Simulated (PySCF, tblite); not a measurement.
# C₆H₇NS: diradical character, part 2 of 3

tblite 0.8.0 and PySCF 2.14.0. Atoms count from 0. Earlier steps stand in the parts before.

## (7) Diradical character (C₆H₇NS (triplet)): CASSCF and SC-NEVPT2/3-21G (2,2) in acetonitrile, geometry of multiplicity 1

What the job is given:

```
{"job": {"kind": "cas", "basis": "3-21G", "active": "magnetic", "x2c": false, "solvent": "acetonitrile"}, "charge": 0, "high_spin_multiplicity": 3}
N     -2.481475     0.411998     0.398907
C     -1.164874     0.087640     0.154618
C     -0.816995    -1.184314    -0.334381
C      0.510020    -1.479394    -0.619539
C      1.521480    -0.539822    -0.431968
C      1.182502     0.727849     0.054908
S      2.382414     1.995318     0.335774
C     -0.148204     1.036313     0.345463
H     -3.120392    -0.357963     0.542252
H     -2.653107     1.201309     1.006581
H     -1.595612    -1.934640    -0.492737
H      0.766897    -2.471954    -0.998521
H      2.558948    -0.791173    -0.660545
H      3.455265     1.284725    -0.067270
H     -0.405794     2.030089     0.722536
```

Method: CASSCF and SC-NEVPT2/3-21G spin states, IEF-PCM acetonitrile.

The log of the run:

```text
start orbitals: natural orbitals of the high-spin HF determinant (converged)
active space: 2 electrons in 2 orbitals, 32 closed; orbitals optimised for multiplicities 3 1
macro   0  E = -679.6103135293  dE =  0.000e+00  |g| = 2.728e-01
macro   1  E = -679.6176609328  dE = -7.347e-03  |g| = 1.217e-01
macro   2  E = -679.6204598220  dE = -2.799e-03  |g| = 4.194e-02
macro   3  E = -679.6211285549  dE = -6.687e-04  |g| = 1.924e-02
macro   4  E = -679.6212415888  dE = -1.130e-04  |g| = 1.050e-02
macro   5  E = -679.6212866143  dE = -4.503e-05  |g| = 5.840e-03
macro   6  E = -679.6213031999  dE = -1.659e-05  |g| = 3.973e-03
macro   7  E = -679.6213160892  dE = -1.289e-05  |g| = 3.379e-03
macro   8  E = -679.6213500765  dE = -3.399e-05  |g| = 7.873e-03
macro   9  E = -679.6214875479  dE = -1.375e-04  |g| = 4.029e-02
macro  10  E = -679.6216994294  dE = -2.119e-04  |g| = 4.725e-02
macro  11  E = -679.6219444480  dE = -2.450e-04  |g| = 4.680e-02
macro  12  E = -679.6221892637  dE = -2.448e-04  |g| = 6.237e-02
macro  13  E = -679.6220430667  step rejected
macro  14  E = -679.6228991458  dE = -7.099e-04  |g| = 7.644e-02
macro  15  E = -679.6221198786  step rejected
macro  16  E = -679.6239199693  dE = -1.021e-03  |g| = 8.434e-02
macro  17  E = -679.6255703531  dE = -1.650e-03  |g| = 3.980e-02
macro  18  E = -679.6261935574  dE = -6.232e-04  |g| = 2.047e-02
macro  19  E = -679.6263190867  dE = -1.255e-04  |g| = 9.581e-03
macro  20  E = -679.6264407378  dE = -1.217e-04  |g| = 9.272e-03
macro  21  E = -679.6264779543  dE = -3.722e-05  |g| = 7.643e-03
macro  22  E = -679.6264938385  dE = -1.588e-05  |g| = 2.671e-03
macro  23  E = -679.6264976561  dE = -3.818e-06  |g| = 1.750e-03
macro  24  E = -679.6265004686  dE = -2.813e-06  |g| = 1.894e-03
macro  25  E = -679.6265021623  dE = -1.694e-06  |g| = 1.425e-03
macro  26  E = -679.6265027570  dE = -5.947e-07  |g| = 6.135e-04
macro  27  E = -679.6265028646  dE = -1.076e-07  |g| = 2.275e-04
macro  28  E = -679.6265028915  dE = -2.687e-08  |g| = 1.624e-04
CASSCF converged, mean energy = -679.6265028915
2S+1 = 3  root 0  E(CAS) = -679.54819533  E(NEVPT2) = -680.22136448  occupations 1.000 1.000
2S+1 = 1  root 0  E(CAS) = -679.70481045  E(NEVPT2) = -680.38283089  occupations 1.948 0.052
2S+1 = 1  root 1  E(CAS) = -679.39672757  E(NEVPT2) = -680.19457203  occupations 1.268 0.732
2S+1 = 1  root 2  E(CAS) = -679.20623980  E(NEVPT2) = -680.04889771  occupations 1.960 0.040
D(spin-spin) = 0.0757 cm-1, E/D = 0.165
D(spin-orbit) = 0.0000 cm-1, D(total) = 0.0757 cm-1, E/D = 0.165
```

It took 11 s on 1 thread of Arm Neoverse N1, shared host; peak memory 0.59 GiB.

The solvent's field is frozen at that of the high-spin determinant; only differences between these total energies have meaning.

J and the spin gap of this run are not to be taken as properties: the basis is very small.

## (8) Diradical character (C₆H₇NS (triplet)): CASSCF and SC-NEVPT2/STO-3G (2,2), geometry of multiplicity 1

Settings changed since step 7:

```diff
@@ -1,2 +1,2 @@
-{"job": {"kind": "cas", "basis": "3-21G", "active": "magnetic", "x2c": false, "solvent": "acetonitrile"}, "charge": 0, "high_spin_multiplicity": 3}
+{"job": {"kind": "cas", "basis": "STO-3G", "active": "magnetic", "x2c": false}, "charge": 0, "high_spin_multiplicity": 3}
 N     -2.481475     0.411998     0.398907
```

Method: CASSCF and SC-NEVPT2/STO-3G spin states, gas phase.

The log of the run:

```text
start orbitals: natural orbitals of the high-spin HF determinant (converged)
active space: 2 electrons in 2 orbitals, 32 closed; orbitals optimised for multiplicities 3 1
macro   0  E = -675.2836999034  dE =  0.000e+00  |g| = 2.065e-01
macro   1  E = -675.2872503924  dE = -3.550e-03  |g| = 6.561e-02
macro   2  E = -675.2880346560  dE = -7.843e-04  |g| = 2.100e-02
macro   3  E = -675.2887662651  dE = -7.316e-04  |g| = 2.606e-02
macro   4  E = -675.2914341828  dE = -2.668e-03  |g| = 1.416e-01
macro   5  E = -675.2887893902  step rejected
macro   6  E = -675.2925147029  dE = -1.081e-03  |g| = 1.976e-01
macro   7  E = -675.2948436648  dE = -2.329e-03  |g| = 2.489e-01
macro   8  E = -675.2999982978  dE = -5.155e-03  |g| = 1.960e-01
macro   9  E = -675.3067323633  dE = -6.734e-03  |g| = 9.338e-02
macro  10  E = -675.3084064194  dE = -1.674e-03  |g| = 1.829e-02
macro  11  E = -675.3084895424  dE = -8.312e-05  |g| = 5.882e-03
macro  12  E = -675.3085110414  dE = -2.150e-05  |g| = 4.973e-03
macro  13  E = -675.3085213187  dE = -1.028e-05  |g| = 2.900e-03
macro  14  E = -675.3085244747  dE = -3.156e-06  |g| = 1.408e-03
macro  15  E = -675.3085258882  dE = -1.413e-06  |g| = 1.153e-03
macro  16  E = -675.3085266425  dE = -7.543e-07  |g| = 1.031e-03
macro  17  E = -675.3085270946  dE = -4.522e-07  |g| = 5.935e-04
macro  18  E = -675.3085272378  dE = -1.432e-07  |g| = 2.475e-04
macro  19  E = -675.3085272667  dE = -2.886e-08  |g| = 1.012e-04
CASSCF converged, mean energy = -675.3085272667
2S+1 = 3  root 0  E(CAS) = -675.21766569  E(NEVPT2) = -675.62445492  occupations 1.000 1.000
2S+1 = 1  root 0  E(CAS) = -675.39938885  E(NEVPT2) = -675.80845453  occupations 1.929 0.071
2S+1 = 1  root 1  E(CAS) = -675.00091124  E(NEVPT2) = -675.53736063  occupations 1.253 0.747
2S+1 = 1  root 2  E(CAS) = -674.79762861  E(NEVPT2) = -675.52644435  occupations 1.941 0.059
D(spin-spin) = 0.1049 cm-1, E/D = 0.136
D(spin-orbit) = 0.0000 cm-1, D(total) = 0.1049 cm-1, E/D = 0.136
```

Wall time 3.9 s (1 thread of Arm Neoverse N1, shared host); peak memory 0.59 GiB.

J and the spin gap of this run are not to be taken as properties: the basis is very small.

## (9) Diradical character (C6H7NS (triplet)): CASSCF and SC-NEVPT2/def2-SVP (8,8), other SCF options, geometry of multiplicity 1

What the job is given:

```
{"job": {"kind": "cas", "basis": "def2-SVP", "active": "natural", "max": 8, "scf": {"max_cycle": 96}, "max_cycle": 30}, "charge": 0, "high_spin_multiplicity": 3}
N     -4.689243     0.778553     0.753815
C     -2.201262     0.165613     0.292182
C     -1.543875    -2.237998    -0.631880
C      0.963785    -2.795611    -1.170743
C      2.875141    -1.020102    -0.816290
C      2.234574     1.375416     0.103760
S      4.502048     3.770552     0.634512
C     -0.280061     1.958321     0.652821
H     -5.896605    -0.676443     1.024694
H     -5.013576     2.270114     1.902136
H     -3.015228    -3.655889    -0.931125
H      1.449205    -4.671251    -1.886905
H      4.835644    -1.495080    -1.248232
H      6.529414     2.427745    -0.127120
H     -0.766829     3.836259     1.365376
```

With the program's defaults for keys left out, this is: CASSCF and SC-NEVPT2/def2-SVP spin states, gas phase.

The log of the run:

```text
start orbitals: natural orbitals of the high-spin HF determinant (not converged)
active space: 8 electrons in 8 orbitals, 29 closed; orbitals optimised for multiplicities 3 1
macro   0  E = -680.1464167245  dE =  0.000e+00  |g| = 2.211e-01
macro   1  E = -680.1798406220  dE = -3.342e-02  |g| = 1.687e-01
macro   2  E = -680.2048216179  dE = -2.498e-02  |g| = 2.779e-01
macro   3  E = -680.2322645803  dE = -2.744e-02  |g| = 2.372e-01
macro   4  E = -680.2053265613  step rejected
macro   5  E = -680.2502186648  dE = -1.795e-02  |g| = 1.889e-01
macro   6  E = -680.2626423664  dE = -1.242e-02  |g| = 1.460e-01
macro   7  E = -680.2669143136  dE = -4.272e-03  |g| = 1.439e-01
macro   8  E = -680.2731565424  dE = -6.242e-03  |g| = 1.109e-01
macro   9  E = -680.2769355082  dE = -3.779e-03  |g| = 1.023e-01
macro  10  E = -680.2806097365  dE = -3.674e-03  |g| = 1.296e-01
macro  11  E = -680.2859997671  dE = -5.390e-03  |g| = 1.316e-01
macro  12  E = -680.2919658247  dE = -5.966e-03  |g| = 2.384e-01
macro  13  E = -680.3277412748  dE = -3.578e-02  |g| = 1.688e-01
macro  14  E = -680.3285841675  dE = -8.429e-04  |g| = 3.172e-01
macro  15  E = -680.3593572989  dE = -3.077e-02  |g| = 2.057e-01
macro  16  E = -680.3583260428  step rejected
macro  17  E = -680.3636328405  dE = -4.276e-03  |g| = 1.595e-01
macro  18  E = -680.3706097981  dE = -6.977e-03  |g| = 1.039e-01
macro  19  E = -680.3685079014  step rejected
macro  20  E = -680.3732422371  dE = -2.632e-03  |g| = 9.003e-02
macro  21  E = -680.3771118313  dE = -3.870e-03  |g| = 1.332e-01
macro  22  E = -680.3747867746  step rejected
macro  23  E = -680.3793347045  dE = -2.223e-03  |g| = 1.281e-01
macro  24  E = -680.3797665062  dE = -4.318e-04  |g| = 1.543e-01
macro  25  E = -680.3870011677  dE = -7.235e-03  |g| = 1.630e-01
macro  26  E = -680.3870189712  dE = -1.780e-05  |g| = 2.843e-01
macro  27  E = -680.4271087050  dE = -4.009e-02  |g| = 1.454e-01
macro  28  E = -680.3874483813  step rejected
macro  29  E = -680.4343489507  dE = -7.240e-03  |g| = 1.835e-01
macro  30  E = -680.4359955997  dE = -1.647e-03  |g| = 1.956e-01
CASSCF not converged, mean energy = -680.4359955997
2S+1 = 3  root 0  E(CAS) = -680.43591852  E(NEVPT2) = -681.42448613  occupations 1.709 1.539 1.494 1.000 1.000 0.503 0.467 0.287
2S+1 = 3  root 1  E(CAS) = -680.40999992  occupations 1.708 1.500 1.030 1.002 0.999 0.969 0.503 0.289
2S+1 = 1  root 0  E(CAS) = -680.43607268  E(NEVPT2) = -681.42460069  occupations 1.709 1.538 1.492 1.002 0.998 0.504 0.469 0.287
2S+1 = 1  root 1  E(CAS) = -680.40765026  occupations 1.708 1.500 1.035 1.003 0.998 0.964 0.503 0.290
2S+1 = 1  root 2  E(CAS) = -680.40533225  occupations 1.682 1.473 1.059 1.001 0.999 0.940 0.527 0.318
```

Wall time 80 s (1 thread of Arm Neoverse N1, shared host); peak memory 0.59 GiB.

Diagnosis: the input is at fault (coordinates in bohr read as angstrom), so numbers printed on the way are no properties; the log names what stopped the run.

## (10) Diradical character (C₆H₇NS (triplet)): CASSCF and SC-NEVPT2/def2-SVP (6,6), geometry of multiplicity 3

What the job is given:

```
{"job": {"kind": "cas", "basis": "def2-SVP", "active": "natural", "max": 6}, "charge": 0, "high_spin_multiplicity": 3}
N     -2.448958     0.451174     0.425857
C     -1.124549     0.176191     0.220563
C     -0.815258    -1.229911    -0.150042
C      0.469723    -1.550874    -0.592524
C      1.458113    -0.588014    -0.636019
C      1.209261     0.774425    -0.084074
S      2.525570     1.535509     0.789551
C     -0.126399     1.118336     0.268183
H     -3.050955    -0.308956     0.714215
H     -2.696490     1.358953     0.798254
H     -1.616624    -1.970924    -0.140976
H      0.674413    -2.558604    -0.966056
H      2.425812    -0.803834    -1.097808
H      3.457255     1.476062    -0.196371
H     -0.349839     2.136451     0.603324
```

With the program's defaults for keys left out, this is: CASSCF and SC-NEVPT2/def2-SVP spin states, gas phase.

The log of the run:

```text
start orbitals: natural orbitals of the high-spin HF determinant (converged)
active space: 6 electrons in 6 orbitals, 30 closed; orbitals optimised for multiplicities 3 1
macro   0  E = -682.9087665905  dE =  0.000e+00  |g| = 1.177e-01
macro   1  E = -682.9124846705  dE = -3.718e-03  |g| = 3.628e-02
macro   2  E = -682.9132563227  dE = -7.717e-04  |g| = 1.811e-02
macro   3  E = -682.9133467645  dE = -9.044e-05  |g| = 8.067e-03
macro   4  E = -682.9133761441  dE = -2.938e-05  |g| = 3.607e-03
macro   5  E = -682.9133783834  dE = -2.239e-06  |g| = 1.646e-03
macro   6  E = -682.9133789798  dE = -5.963e-07  |g| = 4.771e-04
macro   7  E = -682.9133790574  dE = -7.759e-08  |g| = 2.277e-04
CASSCF converged, mean energy = -682.9133790574
2S+1 = 3  root 0  E(CAS) = -682.86725079  E(NEVPT2) = -683.86838137  occupations 1.919 1.880 1.044 0.955 0.124 0.077
2S+1 = 3  root 1  E(CAS) = -682.79222289  E(NEVPT2) = -683.81349904  occupations 1.882 1.515 1.364 0.692 0.441 0.105
2S+1 = 1  root 0  E(CAS) = -682.95950732  E(NEVPT2) = -683.97792823  occupations 1.954 1.906 1.840 0.161 0.095 0.044
2S+1 = 1  root 1  E(CAS) = -682.79621091  E(NEVPT2) = -683.81019830  occupations 1.855 1.567 1.300 0.740 0.417 0.120
2S+1 = 1  root 2  E(CAS) = -682.72965990  E(NEVPT2) = -683.75234122  occupations 1.827 1.731 1.272 0.777 0.249 0.144
D(spin-spin) = -0.1529 cm-1, E/D = 0.105
D(spin-orbit) = -0.0006 cm-1, D(total) = -0.1529 cm-1, E/D = 0.106
```

Wall time 25 s (1 thread of Arm Neoverse N1, shared host); peak memory 0.45 GiB.

Key values:

| quantity | value |
| --- | --- |
| J (CASSCF) | -10124 cm⁻¹ |
| J (NEVPT2) | -12021 cm⁻¹ |
| low less high spin (NEVPT2) | -68.7 kcal/mol |
| diradical index y0 | 0.16 |
| zero-field D | -0.153 cm⁻¹ |

## (11) Diradical character (C6H7NS (triplet)): CASSCF and SC-NEVPT2/def2-SVP (2,2), geometry of multiplicity 3

Settings changed since step 10:

```diff
@@ -1,2 +1,2 @@
-{"job": {"kind": "cas", "basis": "def2-SVP", "active": "natural", "max": 6}, "charge": 0, "high_spin_multiplicity": 3}
+{"job": {"kind": "cas", "basis": "def2-SVP", "active": "magnetic"}, "charge": 0, "high_spin_multiplicity": 3}
 N     -2.448958     0.451174     0.425857
```

With the program's defaults for keys left out, this is: CASSCF and SC-NEVPT2/def2-SVP spin states, gas phase.

The log of the run:

```text
start orbitals: natural orbitals of the high-spin HF determinant (converged)
active space: 2 electrons in 2 orbitals, 32 closed; orbitals optimised for multiplicities 3 1
macro   0  E = -682.8392529961  dE =  0.000e+00  |g| = 1.613e-01
macro   1  E = -682.8454504887  dE = -6.197e-03  |g| = 6.568e-02
macro   2  E = -682.8468699642  dE = -1.419e-03  |g| = 4.066e-02
macro   3  E = -682.8472675931  dE = -3.976e-04  |g| = 2.226e-02
macro   4  E = -682.8476558696  dE = -3.883e-04  |g| = 2.049e-02
macro   5  E = -682.8478409009  dE = -1.850e-04  |g| = 1.449e-02
macro   6  E = -682.8479529816  dE = -1.121e-04  |g| = 8.286e-03
macro   7  E = -682.8480498207  dE = -9.684e-05  |g| = 1.027e-02
macro   8  E = -682.8481214971  dE = -7.168e-05  |g| = 1.027e-02
macro   9  E = -682.8481788122  dE = -5.732e-05  |g| = 7.205e-03
macro  10  E = -682.8482082606  dE = -2.945e-05  |g| = 3.951e-03
macro  11  E = -682.8482178679  dE = -9.607e-06  |g| = 2.285e-03
macro  12  E = -682.8482203686  dE = -2.501e-06  |g| = 1.533e-03
macro  13  E = -682.8482211847  dE = -8.161e-07  |g| = 7.002e-04
macro  14  E = -682.8482214070  dE = -2.223e-07  |g| = 3.680e-04
macro  15  E = -682.8482214455  dE = -3.847e-08  |g| = 1.989e-04
CASSCF converged, mean energy = -682.8482214455
2S+1 = 3  root 0  E(CAS) = -682.79896335  E(NEVPT2) = -683.87154269  occupations 1.000 1.000
2S+1 = 1  root 0  E(CAS) = -682.89747954  E(NEVPT2) = -683.97660824  occupations 1.887 0.113
2S+1 = 1  root 1  E(CAS) = -682.62845061  E(NEVPT2) = -683.85383580  occupations 1.429 0.571
2S+1 = 1  root 2  E(CAS) = -682.50116438  E(NEVPT2) = -683.79589830  occupations 1.931 0.069
D(spin-spin) = -0.0849 cm-1, E/D = 0.169
D(spin-orbit) = 0.0077 cm-1, D(total) = -0.0871 cm-1, E/D = 0.151
```

Run time: 13 s. Hardware: 1 thread of Arm Neoverse N1, shared host; peak memory 0.39 GiB.

Key values:

| quantity | value |
| --- | --- |
| low less high spin (NEVPT2) | -65.9 kcal/mol |
| diradical index y0 | 0.11 |
| zero-field D | -0.087 cm⁻¹ |

## (12) Diradical character (C₆H₇NS (triplet)): B3LYP/def2-SVP, geometry of multiplicity 3

Settings changed since step 11:

```diff
@@ -1,2 +1,2 @@
-{"job": {"kind": "cas", "basis": "def2-SVP", "active": "magnetic"}, "charge": 0, "high_spin_multiplicity": 3}
+{"job": {"kind": "bs", "xc": "B3LYP", "basis": "def2-SVP", "rks": true, "grid": 1}, "charge": 0, "high_spin_multiplicity": 3}
 N     -2.448958     0.451174     0.425857
```

With the program's defaults for keys left out, this is: B3LYP/def2-SVP high-spin, broken-symmetry and restricted single points, gas phase.

The log of the run:

```text
high-spin state, multiplicity 3
final grid: 59824 points
cycle   1  E = -685.3523580050  dE = -4.771e-02  |g| = 1.020e-01  |ddm| = 1.075e+00
cycle   2  E = -685.3510994107  dE =  1.259e-03  |g| = 1.311e-01  |ddm| = 3.622e-01
cycle   3  E = -685.3610256320  dE = -9.926e-03  |g| = 2.988e-02  |ddm| = 2.079e-01
cycle   4  E = -685.3616233915  dE = -5.978e-04  |g| = 1.480e-02  |ddm| = 5.315e-02
cycle   5  E = -685.3618721404  dE = -2.487e-04  |g| = 1.300e-02  |ddm| = 6.029e-02
cycle   6  E = -685.3620107642  dE = -1.386e-04  |g| = 2.553e-03  |ddm| = 2.756e-02
cycle   7  E = -685.3620222878  dE = -1.152e-05  |g| = 1.341e-03  |ddm| = 1.141e-02
cycle   8  E = -685.3620261978  dE = -3.910e-06  |g| = 7.980e-04  |ddm| = 6.871e-03
cycle   9  E = -685.3620281018  dE = -1.904e-06  |g| = 4.148e-04  |ddm| = 5.178e-03
cycle  10  E = -685.3620287408  dE = -6.390e-07  |g| = 2.464e-04  |ddm| = 3.755e-03
cycle  11  E = -685.3620288553  dE = -1.145e-07  |g| = 1.326e-04  |ddm| = 1.452e-03
cycle  12  E = -685.3620288773  dE = -2.200e-08  |g| = 6.003e-05  |ddm| = 6.482e-04
cycle  13  E = -685.3620288801  dE = -2.826e-09  |g| = 2.833e-05  |ddm| = 1.520e-04
converged SCF energy = -685.3620288801

broken-symmetry state, M_S = 0, start: spins of the second site flipped
final grid: 59824 points
cycle   1  E = -685.4354373941  dE = -8.078e-02  |g| = 9.282e-02  |ddm| = 9.397e-01
cycle   2  E = -685.4334525096  dE =  1.985e-03  |g| = 1.576e-01  |ddm| = 3.830e-01
cycle   3  E = -685.4480266465  dE = -1.457e-02  |g| = 2.881e-02  |ddm| = 2.148e-01
cycle   4  E = -685.4496726429  dE = -1.646e-03  |g| = 1.996e-02  |ddm| = 8.686e-02
cycle   5  E = -685.4508762820  dE = -1.204e-03  |g| = 1.110e-02  |ddm| = 8.627e-02
cycle   6  E = -685.4515640499  dE = -6.878e-04  |g| = 7.855e-03  |ddm| = 8.440e-02
cycle   7  E = -685.4517635835  dE = -1.995e-04  |g| = 5.652e-03  |ddm| = 4.443e-02
cycle   8  E = -685.4518271042  dE = -6.352e-05  |g| = 2.634e-03  |ddm| = 2.384e-02
cycle   9  E = -685.4518400172  dE = -1.291e-05  |g| = 1.207e-03  |ddm| = 1.169e-02
cycle  10  E = -685.4518420918  dE = -2.075e-06  |g| = 4.323e-04  |ddm| = 4.382e-03
cycle  11  E = -685.4518422816  dE = -1.898e-07  |g| = 3.013e-04  |ddm| = 1.938e-03
cycle  12  E = -685.4518423522  dE = -7.060e-08  |g| = 8.111e-05  |ddm| = 7.250e-04
cycle  13  E = -685.4518423586  dE = -6.371e-09  |g| = 3.722e-05  |ddm| = 2.461e-04
converged SCF energy = -685.4518423586

<S^2> high spin = 2.0337, broken symmetry = 0.0000
E(HS) - E(BS) = 19711.78 cm-1
J_noodleman = -19711.78 cm-1
J_unprojected = -9855.89 cm-1
J_yamaguchi = -9692.53 cm-1

restricted closed-shell singlet
final grid: 59824 points
cycle   1  E = -685.3725174044  dE =  6.116e-02  |g| = 5.232e-01  |ddm| = 9.331e-01
cycle   2  E = -685.1087063084  dE =  2.638e-01  |g| = 1.061e+00  |ddm| = 1.915e+00
cycle   3  E = -685.4500389277  dE = -3.413e-01  |g| = 8.076e-02  |ddm| = 1.336e+00
cycle   4  E = -685.4505999742  dE = -5.610e-04  |g| = 6.545e-02  |ddm| = 1.619e-01
cycle   5  E = -685.4517733314  dE = -1.173e-03  |g| = 1.537e-02  |ddm| = 8.581e-02
cycle   6  E = -685.4518388257  dE = -6.549e-05  |g| = 3.421e-03  |ddm| = 2.180e-02
cycle   7  E = -685.4518419979  dE = -3.172e-06  |g| = 1.070e-03  |ddm| = 5.547e-03
cycle   8  E = -685.4518423041  dE = -3.061e-07  |g| = 4.074e-04  |ddm| = 1.594e-03
cycle   9  E = -685.4518423549  dE = -5.087e-08  |g| = 1.230e-04  |ddm| = 6.159e-04
cycle  10  E = -685.4518423594  dE = -4.417e-09  |g| = 3.655e-05  |ddm| = 2.221e-04
converged SCF energy = -685.4518423594
```

Run time: 44 s. Hardware: 1 thread of Arm Neoverse N1, shared host; peak memory 0.59 GiB.

The broken-symmetry state collapsed to a closed shell, so its J has no meaning.

From this job:

| quantity | value |
| --- | --- |
| closed shell less high spin | -56.4 kcal/mol |

## (13) Diradical character (C₆H₇NS (triplet)): CASSCF and SC-NEVPT2/3-21G (2,2) in acetonitrile, geometry of multiplicity 3

Settings changed since step 12:

```diff
@@ -1,2 +1,2 @@
-{"job": {"kind": "bs", "xc": "B3LYP", "basis": "def2-SVP", "rks": true, "grid": 1}, "charge": 0, "high_spin_multiplicity": 3}
+{"job": {"kind": "cas", "basis": "3-21G", "active": "magnetic", "x2c": false, "solvent": "acetonitrile"}, "charge": 0, "high_spin_multiplicity": 3}
 N     -2.448958     0.451174     0.425857
```

With the program's defaults for keys left out, this is: CASSCF and SC-NEVPT2/3-21G spin states, IEF-PCM acetonitrile.

The log of the run:

```text
start orbitals: natural orbitals of the high-spin HF determinant (converged)
active space: 2 electrons in 2 orbitals, 32 closed; orbitals optimised for multiplicities 3 1
macro   0  E = -679.6153629758  dE =  0.000e+00  |g| = 1.579e-01
macro   1  E = -679.6216382786  dE = -6.275e-03  |g| = 6.718e-02
macro   2  E = -679.6230012013  dE = -1.363e-03  |g| = 4.122e-02
macro   3  E = -679.6233662632  dE = -3.651e-04  |g| = 2.011e-02
macro   4  E = -679.6237051847  dE = -3.389e-04  |g| = 1.853e-02
macro   5  E = -679.6238546723  dE = -1.495e-04  |g| = 1.329e-02
macro   6  E = -679.6239502885  dE = -9.562e-05  |g| = 7.356e-03
macro   7  E = -679.6240278321  dE = -7.754e-05  |g| = 9.131e-03
macro   8  E = -679.6240922271  dE = -6.440e-05  |g| = 9.546e-03
macro   9  E = -679.6241455128  dE = -5.329e-05  |g| = 7.088e-03
macro  10  E = -679.6241757656  dE = -3.025e-05  |g| = 3.919e-03
macro  11  E = -679.6241865235  dE = -1.076e-05  |g| = 2.319e-03
macro  12  E = -679.6241892373  dE = -2.714e-06  |g| = 1.597e-03
macro  13  E = -679.6241900783  dE = -8.410e-07  |g| = 6.668e-04
macro  14  E = -679.6241902639  dE = -1.856e-07  |g| = 3.336e-04
macro  15  E = -679.6241902905  dE = -2.662e-08  |g| = 1.712e-04
CASSCF converged, mean energy = -679.6241902905
2S+1 = 3  root 0  E(CAS) = -679.57296066  E(NEVPT2) = -680.24968664  occupations 1.000 1.000
2S+1 = 1  root 0  E(CAS) = -679.67541992  E(NEVPT2) = -680.35842518  occupations 1.888 0.112
2S+1 = 1  root 1  E(CAS) = -679.39719205  E(NEVPT2) = -680.21945168  occupations 1.413 0.587
2S+1 = 1  root 2  E(CAS) = -679.26788384  E(NEVPT2) = -680.18600167  occupations 1.929 0.071
D(spin-spin) = -0.0878 cm-1, E/D = 0.163
D(spin-orbit) = 0.0074 cm-1, D(total) = -0.0894 cm-1, E/D = 0.147
```

Run time: 8.8 s. Hardware: 1 thread of Arm Neoverse N1, shared host; peak memory 0.52 GiB.

The solvent's field is frozen at that of the high-spin determinant; only differences between these total energies have meaning.

J and the spin gap of this run are not to be taken as properties: the basis is very small.

(Part 2 of 3 ends here.)
